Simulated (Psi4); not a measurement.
# SnS (SMILES [S][Sn]): USCS-MP2/def2-SVPD (density fitting, core potential)

What is the vertical electron affinity of SnS at USCS-MP2/def2-SVPD (density fitting, core potential)? 

The calculation is run with Psi4 1.11.

7 further runs of the same task are left out: 3 that didn't finish, 4 set aside as unsound or not needed.

## Step 1: The molecule

SnS: 2 atoms, total charge 0, spin state singlet. As SMILES, `[S][Sn]`. Geometry: the measured bond length.

Bond lengths: S1–Sn2 2.209 Å.

## Step 2: The energy at USCS-MP2/def2-SVPD (density fitting, core potential)

The input, calc.inp:

```
memory 1600 MB

molecule {
  S
  Sn 1 2.209026
}

set reference uhf
set num_frozen_docc 9
set mp2_type df

result, w = energy("scs-mp2/def2-SVPD", return_wfn=True)
```

Started as:

```console
$ psi4 -i calc.inp -o calc.out -n 1
```

calc.out:

```text
[...]
    !!!  WARNING: ECP capability is in beta. Please check occupations closely.  !!!
[...]
  Running in c2v symmetry.
[...]
  Nuclear repulsion =   84.322401889267027
[...]
  Multiplicity = 1
[...]
  Nalpha       = 19
  Nbeta        = 19
[...]
    Number of basis functions: 59
[...]
   @UHF iter   1:  -610.71188169617244   -1.35250e+00   1.07169e-02 DIIS/ADIIS
[...]
   @UHF iter  12:  -610.79982943522259   -9.09495e-13   4.78439e-09 DIIS
[...]
   @S^2 Observed:               -7.105427358E-15
[...]
    Orbital Energies [Eh]
    ---------------------
    Alpha Occupied:
       1A1   -91.894039     2A1    -8.926733     3A1    -6.613644
       1B1    -6.611792     1B2    -6.611792     4A1    -5.899725
       2B2    -4.088777     2B1    -4.088777     5A1    -4.081379
       1A2    -1.356012     6A1    -1.356012     7A1    -1.352042
       3B2    -1.347879     3B1    -1.347879     8A1    -0.886024
       9A1    -0.546928    10A1    -0.358172     4B2    -0.352389
       4B1    -0.352389
    Alpha Virtual:
       5B2     0.002712     5B1     0.002712    11A1     0.061714
      12A1     0.086620    13A1     0.125262     6B1     0.133299
[...]
  @UHF Final Energy:  -610.79982943522259
   => Energetics <=
    Nuclear Repulsion Energy =             84.3224018892670273
    One-Electron Energy =               -1094.0996956185601903
    Two-Electron Energy =                 398.9774642940706144
    Total Energy =                       -610.7998294352225912
  UHF NO Occupations:
  HONO-2 :    9 A1 2.0000000
  HONO-1 :    4 B1 2.0000000
[...]
 Multipole Moments:
 ------------------------------------------------------------------------------------
     Multipole            Electronic (a.u.)      Nuclear  (a.u.)        Total (a.u.)
 ------------------------------------------------------------------------------------
 L = 1.  Multiply by 2.5417464519 to convert [e a0] to [Debye]
 Dipole X            :          0.0000000            0.0000000            0.0000000
 Dipole Y            :          0.0000000            0.0000000            0.0000000
 Dipole Z            :         35.0704346          -33.3971580            1.6732766
 Magnitude           :                                                    1.6732766
[...]
	SCS-MP2 Total Energy (a.u.)        :  -611.02024509148248
	SOS-MP2 Total Energy (a.u.)        :  -610.99942610885466
	SCSN-MP2 Total Energy (a.u.)       :  -610.90975366349767
[...]
	SOS-PI-MP2 Total Energy (a.u.)     :  -611.03269222112669
[...]
	MP2 Total Energy (a.u.)            :  -611.02861694446619
[...]
```

Wall time 4.5 s (1 thread of AMD EPYC, shared host); peak memory 0.21 GiB.

## Step 3: The doublet anion

The input, calc.py:

```python
import psi4

psi4.set_memory(1600000000)
psi4.set_num_threads(1)
psi4.core.set_output_file('psi4.out', False)

molecule = psi4.geometry("""
-1 2
S      0.000000     0.000000     0.000000
Sn     0.000000     0.000000     2.209026
""")

options = {'reference': 'uhf', 'num_frozen_docc': 9, 'mp2_type': 'df'}
psi4.set_options(options)

result, w = psi4.energy("scs-mp2/def2-SVPD", return_wfn=True)
print(f'total energy {result:.8f} hartree = {result * 27.211386:.5f} eV')
for k, v in sorted(psi4.core.scalar_variables().items()):
    print(f'{k:45s} {v:18.10f}')
```

Started as:

```console
$ python calc.py
```

psi4.out:

```text
[...]
    !!!  WARNING: ECP capability is in beta. Please check occupations closely.  !!!
[...]
  Running in c2v symmetry.
[...]
  Nuclear repulsion =   84.322401889267027
[...]
  Multiplicity = 2
[...]
  Nalpha       = 20
  Nbeta        = 19
[...]
    Number of basis functions: 59
[...]
   @UHF iter   1:  -610.65909758494070   -1.29972e+00   1.33814e-02 ADIIS/DIIS
[...]
   @UHF iter  16:  -610.81629178810124   -1.47793e-12   5.45822e-09 DIIS
[...]
   @S^2 Observed:                7.681344113E-01
[...]
    Orbital Energies [Eh]
    ---------------------
    Alpha Occupied:
       1A1   -91.678560     2A1    -8.712788     1B1    -6.400131
       3A1    -6.399971     1B2    -6.397795     4A1    -5.663414
       2B2    -3.853795     2B1    -3.850453     5A1    -3.847080
       6A1    -1.121996     1A2    -1.117308     3B2    -1.116468
       7A1    -1.114616     3B1    -1.110098     8A1    -0.683623
       9A1    -0.356458     4B1    -0.183045    10A1    -0.157670
       4B2    -0.151416     5B1    -0.036721
    Alpha Virtual:
       5B2     0.190753    11A1     0.203337    12A1     0.240057
      13A1     0.251805     6B2     0.267114     6B1     0.267669
[...]
  @UHF Final Energy:  -610.81629178810124
   => Energetics <=
    Nuclear Repulsion Energy =             84.3224018892670273
    One-Electron Energy =               -1102.5444698355277069
    Two-Electron Energy =                 407.4057761581595400
    Total Energy =                       -610.8162917881011253
  UHF NO Occupations:
  HONO-2 :    4 B1 1.9983731
  HONO-1 :   10 A1 1.9939229
[...]
 Multipole Moments:
 ------------------------------------------------------------------------------------
     Multipole            Electronic (a.u.)      Nuclear  (a.u.)        Total (a.u.)
 ------------------------------------------------------------------------------------
 L = 1.  Multiply by 2.5417464519 to convert [e a0] to [Debye]
 Dipole X            :          0.0000000            0.0000000            0.0000000
 Dipole Y            :          0.0000000            0.0000000            0.0000000
 Dipole Z            :         34.9202354          -33.3971580            1.5230774
 Magnitude           :                                                    1.5230774
[...]
	SCS-MP2 Total Energy (a.u.)        :  -611.03442368776655
	SOS-MP2 Total Energy (a.u.)        :  -611.01307228050587
	SCSN-MP2 Total Energy (a.u.)       :  -610.92902721843780
[...]
	SOS-PI-MP2 Total Energy (a.u.)     :  -611.04586902923995
[...]
	MP2 Total Energy (a.u.)            :  -611.04432975355394
[...]
```

On the terminal:

```text
total energy -611.03442369 hartree = -16627.09356 eV
CURRENT CORRELATION ENERGY                         -0.2181318997
CURRENT ENERGY                                   -611.0344236878
CURRENT REFERENCE ENERGY                         -610.8162917881
DD SOLVATION ENERGY                                 0.0000000000
HF KINETIC ENERGY                                 480.1384901560
HF POTENTIAL ENERGY                             -1090.9547819441
HF TOTAL ENERGY                                  -610.8162917881
HF VIRIAL RATIO                                     2.2721668942
MP2 CORRELATION ENERGY                             -0.2280379655
MP2 DOUBLES ENERGY                                 -0.2280379655
MP2 OPPOSITE-SPIN CORRELATION ENERGY               -0.1639837437
MP2 SAME-SPIN CORRELATION ENERGY                   -0.0640542218
MP2 SINGLES ENERGY                                  0.0000000000
MP2 TOTAL ENERGY                                 -611.0443297536
NUCLEAR REPULSION ENERGY                           84.3224018893
ONE-ELECTRON ENERGY                             -1102.5444698355
PCM POLARIZATION ENERGY                             0.0000000000
PE ENERGY                                           0.0000000000
SCF ITERATION ENERGY                             -610.8162917881
SCF ITERATIONS                                     16.0000000000
SCF TOTAL ENERGY                                 -610.8162917881
SCS(N)-MP2 CORRELATION ENERGY                      -0.1127354303
SCS(N)-MP2 TOTAL ENERGY                          -610.9290272184
SCS-MP2 CORRELATION ENERGY                         -0.2181318997
SCS-MP2 TOTAL ENERGY                             -611.0344236878
SCS-MP2-VDW CORRELATION ENERGY                     -0.2419263028
SCS-MP2-VDW TOTAL ENERGY                         -611.0582180909
SOS-MP2 CORRELATION ENERGY                         -0.1967804924
SOS-MP2 TOTAL ENERGY                             -611.0130722805
SOS-PI-MP2 CORRELATION ENERGY                      -0.2295772411
SOS-PI-MP2 TOTAL ENERGY                          -611.0458690292
TWO-ELECTRON ENERGY                               407.4057761582
```

It took 4.5 s on 1 thread of AMD EPYC, shared host; peak memory 0.2 GiB.

## Step 4: Summary of results


| quantity | value |
| --- | --- |
| singlet SnS: total energy | -611.02025 Eh |
| singlet SnS: HOMO energy (Hartree–Fock orbitals) | -9.59 eV |
| singlet SnS: LUMO energy (Hartree–Fock orbitals) | 0.07 eV |
| singlet SnS: HOMO–LUMO gap (Hartree–Fock orbitals) | 9.66 eV |
| singlet SnS: correlation energy (9 core orbitals frozen) | -220.4 mEh |
| doublet anion: total energy | -611.03442 Eh |
| doublet anion: HOMO energy (Hartree–Fock orbitals) (highest over α and β) | -1.00 eV |
| doublet anion: LUMO energy (Hartree–Fock orbitals) (lowest over α and β) | 5.19 eV |
| doublet anion: correlation energy (9 core orbitals frozen) | -218.1 mEh |
| doublet anion: ⟨S²⟩ of the reference determinant | 0.768 |
| vertical electron affinity (to the doublet anion) | 0.386 eV |

In words: At fixed nuclei the extra electron is bound by 0.39 eV (8.9 kcal/mol).
